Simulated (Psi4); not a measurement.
# HF/6-31G run of C2H7NSi (SMILES C=C[SiH2]N)

What is the energy change on altering one bond length of C2H7NSi at HF/6-31G? 

The calculation is run with Psi4 1.11.

**1. Starting point**

The species is C2H7NSi (11 atoms), meant as a singlet with charge 0. SMILES: `C=C[SiH2]N`. The coordinates come from a PBE0-D4/def2-TZVP relaxation. This is one conformer, not always the lowest.

Bond lengths: C1–C2 1.330 Å, C2–Si3 1.865 Å, Si3–N4 1.715 Å, C1–H5 1.087 Å, C1–H6 1.087 Å, C2–H7 1.091 Å, Si3–H8 1.488 Å, Si3–H9 1.488 Å, N4–H10 1.006 Å, N4–H11 1.006 Å. Some angles: C1–C2–Si3 123.1°, C2–Si3–N4 114.9°, C1–C2–H7 118.1°, Si3–C2–H7 118.8°, C2–C1–H5 122.6°, C2–C1–H6 121.2°, C2–Si3–H8 108.4°, C2–Si3–H9 108.4°, N4–Si3–H8 107.9°, N4–Si3–H9 108.0°.

**2. The energy at HF/6-31G**

Input file calc.dat:

```
memory 1600 MB

molecule {
  C     -0.676100     1.337000    -0.945000
  C      0.089300     1.208600     0.135100
  Si     0.596500    -0.444500     0.832600
  N      0.002900    -1.803700    -0.028600
  H     -0.967100     2.304600    -1.344700
  H     -1.046800     0.465600    -1.479100
  H      0.433000     2.116700     0.631600
  H      0.099500    -0.536600     2.232600
  H      2.083200    -0.516700     0.836000
  H      0.404900    -2.086000    -0.906300
  H     -0.953800    -2.102100     0.056300
  units angstrom
  symmetry c1
}

set {
  basis    6-31G
  puream   true
  scf_type pk
}

energy_value = energy("hf")
```

Launch:

```sh
$ psi4 -i calc.dat -o calc.out -n 1
```

calc.out, cut to the lines that bear on the results:

```text
[...]
  Running in c1 symmetry.
[...]
  Nuclear repulsion =  159.293227869650366
[...]
  Multiplicity = 1
[...]
  Nalpha       = 20
  Nbeta        = 20
[...]
    Number of basis functions: 54
[...]
   @RHF iter   1:  -422.96141059695464   -7.84712e-01   8.29834e-03 DIIS/ADIIS
[...]
   @RHF iter   8:  -423.07374875037510   -1.54719e-08   5.32567e-07 DIIS
[...]
    Orbital Energies [Eh]
    ---------------------
    Doubly Occupied:
       1A    -68.793233     2A    -15.532031     3A    -11.240101
       4A    -11.221174     5A     -6.155885     6A     -4.261698
       7A     -4.261353     8A     -4.260409     9A     -1.133885
      10A     -1.036775    11A     -0.795729    12A     -0.709285
      13A     -0.656097    14A     -0.626878    15A     -0.575907
      16A     -0.520388    17A     -0.475460    18A     -0.463237
      19A     -0.386326    20A     -0.370741
[...]
  @RHF Final Energy:  -423.07374875037510
   => Energetics <=
    Nuclear Repulsion Energy =            159.2932278696503658
    One-Electron Energy =                -897.7808305969308549
    Two-Electron Energy =                 315.4138539769054432
    Total Energy =                       -423.0737487503751026
[...]
 Multipole Moments:
 ------------------------------------------------------------------------------------
     Multipole            Electronic (a.u.)      Nuclear  (a.u.)        Total (a.u.)
 ------------------------------------------------------------------------------------
 L = 1.  Multiply by 2.5417464519 to convert [e a0] to [Debye]
 Dipole X            :          0.4460943           -0.8151362           -0.3690419
 Dipole Y            :         -0.2098917            0.3393272            0.1294356
 Dipole Z            :          0.6267517           -1.1465533           -0.5198016
 Magnitude           :                                                    0.6504916
[...]
```

Wall time 1.9 s (1 thread of Intel Xeon 6975P-C (Granite Rapids), shared host); peak memory 0.2 GiB.

**3. The distorted shape**

Input file job.inp:

```
memory 1600 mb

molecule {
  0 1
  C     -0.484756     1.396681    -0.961980
  C      0.280644     1.268281     0.118120
  Si     0.787844    -0.384819     0.815620
  N      0.194244    -1.744019    -0.045580
  H     -0.775756     2.364281    -1.361680
  H     -0.855456     0.525281    -1.496080
  H      0.624344     2.176381     0.614620
  H      0.290844    -0.476919     2.215620
  H      2.274544    -0.457019     0.819020
  H      0.596244    -2.026319    -0.923280
  H     -0.953800    -2.102100     0.056300
  symmetry c1
}

set basis 6-31G
set puream true
set scf_type pk

energy("scf")
```

Launch:

```sh
$ psi4 -i job.inp -o job.out -n 1
```

job.out, cut to the lines that bear on the results:

```text
[...]
  Running in c1 symmetry.
[...]
  Nuclear repulsion =  158.382919191674944
[...]
  Multiplicity = 1
[...]
  Nalpha       = 20
  Nbeta        = 20
[...]
    Number of basis functions: 54
[...]
   @RHF iter   1:  -422.92980031237710   -8.90493e-01   8.23943e-03 DIIS/ADIIS
[...]
   @RHF iter   8:  -423.04586712187410   -4.23225e-08   9.81654e-07 DIIS
[...]
    Orbital Energies [Eh]
    ---------------------
    Doubly Occupied:
       1A    -68.793802     2A    -15.550066     3A    -11.239561
       4A    -11.220675     5A     -6.156390     6A     -4.262238
       7A     -4.261799     8A     -4.260891     9A     -1.108475
      10A     -1.035512    11A     -0.794211    12A     -0.705054
      13A     -0.627021    14A     -0.615605    15A     -0.570079
      16A     -0.514793    17A     -0.472167    18A     -0.462276
      19A     -0.384389    20A     -0.370286
[...]
  @RHF Final Energy:  -423.04586712187410
   => Energetics <=
    Nuclear Repulsion Energy =            158.3829191916749437
    One-Electron Energy =                -896.0470600239609666
    Two-Electron Energy =                 314.6182737104118701
    Total Energy =                       -423.0458671218740960
[...]
 Multipole Moments:
 ------------------------------------------------------------------------------------
     Multipole            Electronic (a.u.)      Nuclear  (a.u.)        Total (a.u.)
 ------------------------------------------------------------------------------------
 L = 1.  Multiply by 2.5417464519 to convert [e a0] to [Debye]
 Dipole X            :          0.5834642           -0.9771384           -0.3936742
 Dipole Y            :         -0.1649696            0.2887981            0.1238285
 Dipole Z            :          0.6143052           -1.1321771           -0.5178719
 Magnitude           :                                                    0.6621965
[...]
```

Run time: 1.9 s. Hardware: 1 thread of Intel Xeon 6975P-C (Granite Rapids), shared host; peak memory 0.2 GiB.

**4. Results**

Level: HF/6-31G.

| quantity | value |
| --- | --- |
| first shape: total energy | -423.07375 Eh |
| first shape: dipole moment | 1.65 D |
| first shape: HOMO energy | -10.09 eV |
| first shape: LUMO energy | 4.16 eV |
| first shape: HOMO–LUMO gap | 14.25 eV |
| distorted shape: total energy | -423.04587 Eh |
| distorted shape: dipole moment | 1.68 D |
| distorted shape: HOMO energy | -10.08 eV |
| distorted shape: LUMO energy | 4.10 eV |
| distorted shape: HOMO–LUMO gap | 14.18 eV |
| energy change with the N4–H11 bond stretched from 1.006 to 1.207 Å | 0.759 eV |

What this shows: With the N4–H11 bond stretched from 1.006 to 1.207 Å the energy rises by 0.76 eV (73.2 kJ/mol). The first shape isn't relaxed at this level, so the change isn't measured from a minimum.
